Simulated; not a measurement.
# A Ga vacancy in wurtzite GaN, 95 atoms, charge −3, part 2 of 2

PAW. Earlier steps stand in the parts before.

## (5) HSE06 on the same atoms

The input, in.yaml:

```yaml
crystal:
  lattice:
    - [9.548238, 0.000000, 0.000000]
    - [0.000000, 11.025355, 0.000000]
    - [0.000000, 0.000000, 10.371236]
  atoms:
    - { symbol: Ga, position: [0.166250, 0.084153, 0.250999] }
    - { symbol: Ga, position: [0.166254, 0.086071, 0.746929] }
    - { symbol: Ga, position: [0.998905, 0.333806, 0.256443] }
    - { symbol: Ga, position: [0.991594, 0.338370, 0.735926] }
    - { symbol: Ga, position: [0.498420, 0.083628, 0.251096] }
    - { symbol: Ga, position: [0.498247, 0.084138, 0.748239] }
    - { symbol: Ga, position: [0.333577, 0.333799, 0.256324] }
    - { symbol: Ga, position: [0.340858, 0.338353, 0.735880] }
    - { symbol: Ga, position: [0.166234, 0.579663, 0.250352] }
    - { symbol: Ga, position: [0.166228, 0.581715, 0.748819] }
    - { symbol: Ga, position: [0.999726, 0.830538, 0.252215] }
    - { symbol: Ga, position: [0.000114, 0.831723, 0.749857] }
    - { symbol: Ga, position: [0.834093, 0.083620, 0.251124] }
    - { symbol: Ga, position: [0.834285, 0.084113, 0.748230] }
    - { symbol: Ga, position: [0.666293, 0.330975, 0.248871] }
    - { symbol: Ga, position: [0.666190, 0.329982, 0.760134] }
    - { symbol: Ga, position: [0.502725, 0.579309, 0.257518] }
    - { symbol: Ga, position: [0.502137, 0.582884, 0.749910] }
    - { symbol: Ga, position: [0.332757, 0.830543, 0.252224] }
    - { symbol: Ga, position: [0.332381, 0.831718, 0.749832] }
    - { symbol: Ga, position: [0.829728, 0.579331, 0.257518] }
    - { symbol: Ga, position: [0.830329, 0.582986, 0.749991] }
    - { symbol: Ga, position: [0.666235, 0.834049, 0.249255] }
    - { symbol: Ga, position: [0.666227, 0.836496, 0.752461] }
    - { symbol: Ga, position: [0.999906, 0.171587, 0.494991] }
    - { symbol: Ga, position: [0.999708, 0.169019, 0.997466] }
    - { symbol: Ga, position: [0.332660, 0.171485, 0.495016] }
    - { symbol: Ga, position: [0.332912, 0.169023, 0.997463] }
    - { symbol: Ga, position: [0.166092, 0.410450, 0.494008] }
    - { symbol: Ga, position: [0.166303, 0.414802, 0.995803] }
    - { symbol: Ga, position: [0.993396, 0.655681, 0.500359] }
    - { symbol: Ga, position: [0.999160, 0.665170, 0.002377] }
    - { symbol: Ga, position: [0.666363, 0.166620, 0.498964] }
    - { symbol: Ga, position: [0.666331, 0.163602, 0.001187] }
    - { symbol: Ga, position: [0.498091, 0.416788, 0.000239] }
    - { symbol: Ga, position: [0.339248, 0.655668, 0.500318] }
    - { symbol: Ga, position: [0.333477, 0.665159, 0.002361] }
    - { symbol: Ga, position: [0.166256, 0.911914, 0.499427] }
    - { symbol: Ga, position: [0.166309, 0.917207, 0.000547] }
    - { symbol: Ga, position: [0.666757, 0.449711, 0.524372] }
    - { symbol: Ga, position: [0.834518, 0.416792, 0.000247] }
    - { symbol: Ga, position: [0.666175, 0.685852, 0.499621] }
    - { symbol: Ga, position: [0.666302, 0.666809, 0.002600] }
    - { symbol: Ga, position: [0.495092, 0.918458, 0.499969] }
    - { symbol: Ga, position: [0.498137, 0.916992, 0.000856] }
    - { symbol: Ga, position: [0.837495, 0.918409, 0.499974] }
    - { symbol: Ga, position: [0.834462, 0.916980, 0.000856] }
    - { symbol: N, position: [0.999471, 0.165995, 0.185059] }
    - { symbol: N, position: [0.999038, 0.167454, 0.685881] }
    - { symbol: N, position: [0.333113, 0.165961, 0.185042] }
    - { symbol: N, position: [0.333576, 0.167452, 0.685856] }
    - { symbol: N, position: [0.166262, 0.415520, 0.183062] }
    - { symbol: N, position: [0.166279, 0.417407, 0.685663] }
    - { symbol: N, position: [0.998130, 0.664232, 0.190657] }
    - { symbol: N, position: [0.998973, 0.665352, 0.689358] }
    - { symbol: N, position: [0.666302, 0.161834, 0.186460] }
    - { symbol: N, position: [0.666320, 0.164810, 0.689384] }
    - { symbol: N, position: [0.499099, 0.416622, 0.186077] }
    - { symbol: N, position: [0.514355, 0.420355, 0.688840] }
    - { symbol: N, position: [0.334451, 0.664240, 0.190659] }
    - { symbol: N, position: [0.333599, 0.665342, 0.689348] }
    - { symbol: N, position: [0.166292, 0.915021, 0.188827] }
    - { symbol: N, position: [0.166289, 0.916340, 0.688957] }
    - { symbol: N, position: [0.833482, 0.416667, 0.186083] }
    - { symbol: N, position: [0.818238, 0.420421, 0.689053] }
    - { symbol: N, position: [0.666290, 0.667180, 0.189290] }
    - { symbol: N, position: [0.666272, 0.672836, 0.689887] }
    - { symbol: N, position: [0.498088, 0.915745, 0.188425] }
    - { symbol: N, position: [0.498319, 0.916632, 0.689034] }
    - { symbol: N, position: [0.834497, 0.915732, 0.188422] }
    - { symbol: N, position: [0.834280, 0.916589, 0.689037] }
    - { symbol: N, position: [0.166188, 0.076399, 0.438285] }
    - { symbol: N, position: [0.166231, 0.083304, 0.936282] }
    - { symbol: N, position: [0.003953, 0.330345, 0.436014] }
    - { symbol: N, position: [0.998120, 0.334158, 0.930646] }
    - { symbol: N, position: [0.497119, 0.081100, 0.438253] }
    - { symbol: N, position: [0.498755, 0.082480, 0.936864] }
    - { symbol: N, position: [0.327764, 0.330102, 0.435822] }
    - { symbol: N, position: [0.334294, 0.334162, 0.930623] }
    - { symbol: N, position: [0.166187, 0.581567, 0.438022] }
    - { symbol: N, position: [0.166217, 0.583882, 0.938022] }
    - { symbol: N, position: [0.998816, 0.826932, 0.440215] }
    - { symbol: N, position: [0.000025, 0.832357, 0.938905] }
    - { symbol: N, position: [0.835366, 0.081061, 0.438284] }
    - { symbol: N, position: [0.833709, 0.082455, 0.936854] }
    - { symbol: N, position: [0.665954, 0.316301, 0.424524] }
    - { symbol: N, position: [0.666221, 0.330517, 0.946009] }
    - { symbol: N, position: [0.514239, 0.586184, 0.443086] }
    - { symbol: N, position: [0.500281, 0.584739, 0.939202] }
    - { symbol: N, position: [0.333559, 0.826985, 0.440228] }
    - { symbol: N, position: [0.332403, 0.832354, 0.938895] }
    - { symbol: N, position: [0.818099, 0.586249, 0.443170] }
    - { symbol: N, position: [0.832177, 0.584758, 0.939234] }
    - { symbol: N, position: [0.666202, 0.846522, 0.436496] }
    - { symbol: N, position: [0.666205, 0.834705, 0.940436] }
  symmetry: { detect: false }
kpoints:
  mp_grid: { grid: [1, 1, 1], shift: [0.25, 0.25, 0.25] }
hamiltonian:
  xc: hse06
total_charge: -3
scf:
  occupations: { method: fermi_dirac, width: 0.01 }
output:
  forces: true
  eigenvalues: true
  populations: true
  charged_corrections: { epsilon: 9.5 }
  eigenstates: { kpoints: [[0.25, 0.25, 0.25]], e_range: [-6.0, 6.0], localisation: true }
```

The run is started by

```sh
dft run in.yaml --threads 8 --pin off --max-ram 118750MiB --runs-dir r --events-out ev --progress --plain --backend cuda --devices 0,
```

From the report of the run (the log itself wasn't saved):

| item | value |
| --- | --- |
| plane waves | 21341 |
| k points | 1 |
| bands | 522 |
| electrons | 854 |
| SCF iterations | 22 |
| outer exchange loops | 2 |
| free energy (eV) | -196260.0950 |
| E at zero smearing (eV) | -196260.0950 |
| Fermi energy (eV) | 11.399 |
| largest force (eV/Å) | 0.213 on atom 74 |
| monopole term (eV) | 1.869 |

Wall time 53 s (1 × NVIDIA GB300 Max-Q with 8 threads of Arm Neoverse-V2, shared host); peak host memory 4.7 GiB.

Spacing of the frontier levels at the single k point (¼, ¼, ¼): 2.74 eV (10.030 to 12.768 eV).

Frontier states and how far they spread:

| level (eV) | spin | filling | atoms sharing it | main element | its share | largest atom |
| --- | --- | --- | --- | --- | --- | --- |
| 0.00 | both | 2.00 | 4.5 | N | 0.90 | N74 (0.31) |
| 2.74 | both | 0.00 | 83.1 | N | 0.58 | – |

## (6) Results

This closing draws on all 2 parts.

| level | time | top filled to lowest empty (eV) |
| --- | --- | --- |
| PBEsol, relaxation | 12 s (GPU) | 1.90 |
| HSE06 | 52 s (GPU) | 3.21 |
| HSE06, at the band's top | 53 s (GPU) | 2.74 |

| quantity | value |
| --- | --- |
| relaxation | 6 recorded steps, 2.50 eV gained |
| largest shift | 0.17 Å (N88) |
| barrier forwards, backwards | 2.21, 2.21 eV |
| jump | Ga by 3.06 Å |
| band iterations | 9 |
| top less start by HSE06 | 2.46 eV |

**What this shows.** Relaxation gains 2.50 eV, with shifts up to 0.17 Å (N88). The PBEsol barrier is 2.21 eV forwards and 2.21 eV back, about 86 times kT at 300 K, without charge corrections. The cell's size and k points aren't converged for it. The top is a first-order saddle. On the same two geometries HSE06 gives 2.46 eV. At the same k points, PBEsol gives a spacing 1.31 eV smaller than the 3.21 eV of HSE06. In a defect cell this spacing can involve defect levels, so it need not be the gap.
